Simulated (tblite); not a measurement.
**SiIF3 (SMILES F[Si](F)(F)I) at GFN2-xTB**

Aim: the electronic atomisation energy of SiIF3 at GFN2-xTB, from 4 runs. 

Program for the calculation: tblite 0.8.0.

11 further runs of the same task are left out: 11 set aside as unsound or not needed.

### 1 The structure to begin with

SiIF3 has 5 atoms, charge 0, and is taken as a singlet. As SMILES, `F[Si](F)(F)I`. Geometry: optimised at GFN2-xTB.

Bond lengths: F1–Si2 1.572 Å, Si2–F3 1.572 Å, Si2–F4 1.572 Å, Si2–I5 2.397 Å. Angles: F1–Si2–F3 106.6°, F1–Si2–F4 106.6°, F1–Si2–I5 112.2°, F3–Si2–F4 106.6°, F3–Si2–I5 112.2°, F4–Si2–I5 112.2°.

### 2 Vibrational wavenumbers at GFN2-xTB

File geom.xyz:

```xyz
5

F      0.008762    -0.027060     1.614614
Si     0.076457    -0.103449     0.045547
F     -0.417127    -1.541131    -0.356726
F      1.597904    -0.024701    -0.343534
I     -1.215995     1.622740    -1.001401
```

File run.py:

```python
# GFN2-xTB harmonic vibrations
import json
import numpy as np
from tblite.interface import Calculator
from tblite.interface import symbols_to_numbers
from ase.data import atomic_masses

symbols = list(map(str, np.loadtxt("geom.xyz", skiprows=2, usecols=0, dtype=str, ndmin=1)))
numbers = np.array(symbols_to_numbers(symbols))
positions = np.loadtxt("geom.xyz", skiprows=2, usecols=(1, 2, 3), ndmin=2) / 0.5291772

calculator = Calculator("GFN2-xTB", numbers, positions, charge=0, uhf=0)
calculator.set("verbosity", 0)
calculator.set("accuracy", 0.01)
sp = calculator.singlepoint()
h = 0.005  # bohr
n = positions.size
H, D = np.zeros((n, n)), np.zeros((n, 3))
for a in range(n):
    g, d = [], []
    for sign in (1, -1):
        x = positions.ravel().copy()
        x[a] += sign * h
        calculator.update(x.reshape(-1, 3))
        y = calculator.singlepoint()
        g.append(y.get('gradient').ravel())
        d.append(y.get('dipole'))
    H[a], D[a] = (g[0] - g[1]) / (2 * h), (d[0] - d[1]) / (2 * h)
mass = np.repeat(atomic_masses[numbers], 3)
H = (H + H.T) / 2 / np.sqrt(np.outer(mass, mass))
# project out translations and rotations
com = positions - atomic_masses[numbers] @ positions / atomic_masses[numbers].sum()
T = [np.tile(v, len(numbers)) for v in np.eye(3)] + [np.cross(com, v).ravel() for v in np.eye(3)]
U, sv, _ = np.linalg.svd((np.array(T) * np.sqrt(mass)).T)
Q = U[:, (sv > 1e-3 * sv.max()).sum():]
w, V = np.linalg.eigh(Q.T @ H @ Q)
freq = np.sign(w) * np.sqrt(np.abs(w)) * 5140.487
inten = (((Q @ V).T / np.sqrt(mass)) @ D) ** 2
inten = inten.sum(axis=1) * 974.88
print(f"E = {sp.get('energy'):.8f} Eh, max gradient {np.abs(sp.get('gradient')).max():.2e} Eh/bohr")
print("mode   frequency/cm^-1   IR/(km/mol)")
for i, (v, s) in enumerate(zip(freq, inten), 1):
    print(f"{i:4d} {v:14.2f} {s:14.3f}")
zpe = freq[freq > 0].sum() / 2 / 219474.63
print(f"imaginary modes: {(freq < -10).sum()}, zero-point energy {zpe:.6f} Eh = {zpe * 2625.4996:.4f} kJ/mol")
out = {k: np.asarray(sp.get(k)).tolist() for k in ("energy", "gradient", "charges", "dipole", "orbital-energies", "orbital-occupations")}
out.update(symbols=symbols, positions=(positions * 0.529177210903).tolist(), frequencies=freq.tolist(), intensities=inten.tolist(), zpe=zpe)
json.dump(out, open("results.json", "w"))
```

Started as:

```console
python run.py
```

Standard output:

```text
E = -19.95809077 Eh, max gradient 7.94e-06 Eh/bohr
mode   frequency/cm^-1   IR/(km/mol)
   1         142.06          3.633
   2         142.08          3.634
   3         212.96         84.482
   4         234.82         49.767
   5         234.84         49.762
   6         468.44         86.742
   7         867.74        275.703
   8         974.37        258.179
   9         974.38        258.186
imaginary modes: 0, zero-point energy 0.009686 Eh = 25.4308 kJ/mol
```

Wall time 0.39 s (1 thread of Intel Xeon at 2.70GHz, shared host).

### 3 The F atom: a single-point energy at GFN2-xTB

File run.py:

```python
import json
import numpy as np
from tblite.interface import Calculator

symbols = ["F"]
numbers = np.array([9])
positions = np.array([  # bohr
    [0.000000, 0.000000, 0.000000],
])

calculator = Calculator("GFN2-xTB", numbers, positions, charge=0, uhf=1)
calculator.set("verbosity", 0)
calculator.set("accuracy", 0.1)
calculator.add("spin-polarization", 1.0)
sp = calculator.singlepoint()

print(f"E(total): {sp.get('energy') * 627.5095:.8f} kcal/mol")
eps = np.atleast_2d(sp.get("orbital-energies")) * 27.211386
occ = np.atleast_2d(sp.get("orbital-occupations"))
filled = occ.sum(axis=0) if eps.shape[0] == 1 else occ[0]
homo = np.nonzero(filled > 0.5)[0].max()
print(f"HOMO {eps[0, homo]:.4f} eV")
if homo + 1 < eps.shape[1]:
    print(f"LUMO {eps[0, homo + 1]:.4f} eV, gap {eps[0, homo + 1] - eps[0, homo]:.4f} eV")
mu = sp.get("dipole") * 2.541746
print(f"dipole: {np.linalg.norm(mu):.4f} D, components " + " ".join(f"{c:.4f}" for c in mu))
q = sp.get("charges")
print("Charges:", " ".join(f"{s}{i + 1}={c:+.4f}" for i, (s, c) in enumerate(zip(symbols, q))))
out = {k: np.asarray(sp.get(k)).tolist() for k in ("energy", "gradient", "charges", "dipole", "orbital-energies", "orbital-occupations")}
out.update(symbols=symbols, positions=(positions * 0.529177210903).tolist())
json.dump(out, open("results.json", "w"))
```

Run the same way, it converges to -4.63430 Eh (log not shown).

### 4 The I atom: a single-point energy at GFN2-xTB

File calc.py:

```python
import json
import numpy as np
from ase import Atoms
from ase.units import Bohr
from tblite.ase import TBLite
from ase.units import Debye

molecule = Atoms(["I"], positions=Bohr * np.array([
    [0.000000, 0.000000, 0.000000],
]))
start = molecule.get_positions()

molecule.calc = TBLite(
    method="GFN2-xTB",
    multiplicity=2,
    accuracy=0.1,
    spin_polarization=1.0,
)
print(f"Potential energy: {molecule.get_potential_energy():.6f} eV")
print(f"Dipole: {np.linalg.norm(molecule.get_dipole_moment()) / Debye:.4f} D")
print("Charges:", np.round(molecule.get_charges(), 4))
json.dump(dict(energy=molecule.get_potential_energy(), forces=molecule.get_forces().tolist(), dipole=molecule.get_dipole_moment().tolist(), charges=molecule.get_charges().tolist(),
               symbols=molecule.get_chemical_symbols(), start=start.tolist(), final=molecule.positions.tolist()), open("results.json", "w"))
```

Run the same way, it converges to -3.78537 Eh (log not shown).

### 5 The Si atom: the energy at GFN2-xTB

File start.xyz:

```xyz
1

Si     0.000000     0.000000     0.000000
```

File script.py:

```python
import json
import numpy as np
from tblite.interface import Calculator
from tblite.interface import symbols_to_numbers

symbols = list(map(str, np.loadtxt("start.xyz", skiprows=2, usecols=0, dtype=str, ndmin=1)))
numbers = np.array(symbols_to_numbers(symbols))
positions = np.loadtxt("start.xyz", skiprows=2, usecols=(1, 2, 3), ndmin=2) / 0.52917721

tb = Calculator("GFN2-xTB", numbers, positions, charge=0, uhf=2)
tb.set("verbosity", 0)
tb.set("accuracy", 0.1)
tb.add("spin-polarization", 1.0)
wfn = tb.singlepoint()

print(f"total energy: {wfn.get('energy') * 27.211386:.8f} eV")
eps = np.atleast_2d(wfn.get("orbital-energies")) * 27.211386
occ = np.atleast_2d(wfn.get("orbital-occupations"))
filled = occ.sum(axis=0) if eps.shape[0] == 1 else occ[0]
homo = np.nonzero(filled > 0.5)[0].max()
print(f"HOMO {eps[0, homo]:.4f} eV")
if homo + 1 < eps.shape[1]:
    print(f"LUMO {eps[0, homo + 1]:.4f} eV, gap {eps[0, homo + 1] - eps[0, homo]:.4f} eV")
mu = wfn.get("dipole") * 2.541746
print(f"|mu|: {np.linalg.norm(mu):.4f} D, components " + " ".join(f"{c:.4f}" for c in mu))
q = wfn.get("charges")
print("Charges:", " ".join(f"{s}{i + 1}={c:+.4f}" for i, (s, c) in enumerate(zip(symbols, q))))
out = {k: np.asarray(wfn.get(k)).tolist() for k in ("energy", "gradient", "charges", "dipole", "orbital-energies", "orbital-occupations")}
out.update(symbols=symbols, positions=(positions * 0.529177210903).tolist())
json.dump(out, open("results.json", "w"))
```

Run the same way, it converges to -1.59836 Eh (log not shown).

### 6 What came out

At GFN2-xTB:

| quantity | value |
| --- | --- |
| molecule: total energy | -19.95809 Eh |
| molecule: dipole moment | 2.09 D |
| molecule: HOMO energy | -12.65 eV |
| molecule: LUMO energy | -5.94 eV |
| molecule: HOMO–LUMO gap | 6.71 eV |
| molecule: largest force on an atom | 0.001 eV/Å |
| molecule: lowest harmonic wavenumber | 142 cm⁻¹ |
| molecule: highest harmonic wavenumber | 974 cm⁻¹ |
| molecule: zero-point energy | 25.4 kJ/mol |
| F atom: total energy | -4.63430 Eh |
| F atom: dipole moment | 0.00 D |
| F atom: HOMO energy (as the program lists it) | -16.56 eV |
| F atom: largest force on an atom | 0.000 eV/Å |
| I atom: total energy | -3.78537 Eh |
| I atom: dipole moment | 0.00 D |
| I atom: largest force on an atom | 0.000 eV/Å |
| Si atom: total energy | -1.59836 Eh |
| Si atom: dipole moment | 0.00 D |
| Si atom: HOMO energy (as the program lists it) | -5.62 eV |
| Si atom: LUMO energy (as the program lists it) | 0.28 eV |
| Si atom: largest force on an atom | 0.000 eV/Å |
| electronic atomisation energy | 18.271 eV |

In words: Taking the molecule apart into free atoms costs 18.27 eV (421 kcal/mol), before zero-point energy and without spin-orbit coupling. Tight-binding and semi-empirical models aren't fitted to free atoms, so this value can be far from the true one. All 9 modes (molecule) are real, so the shape is a minimum at this level. Mulliken charges (molecule) run from -0.22 on F3 to +0.69 on Si2.
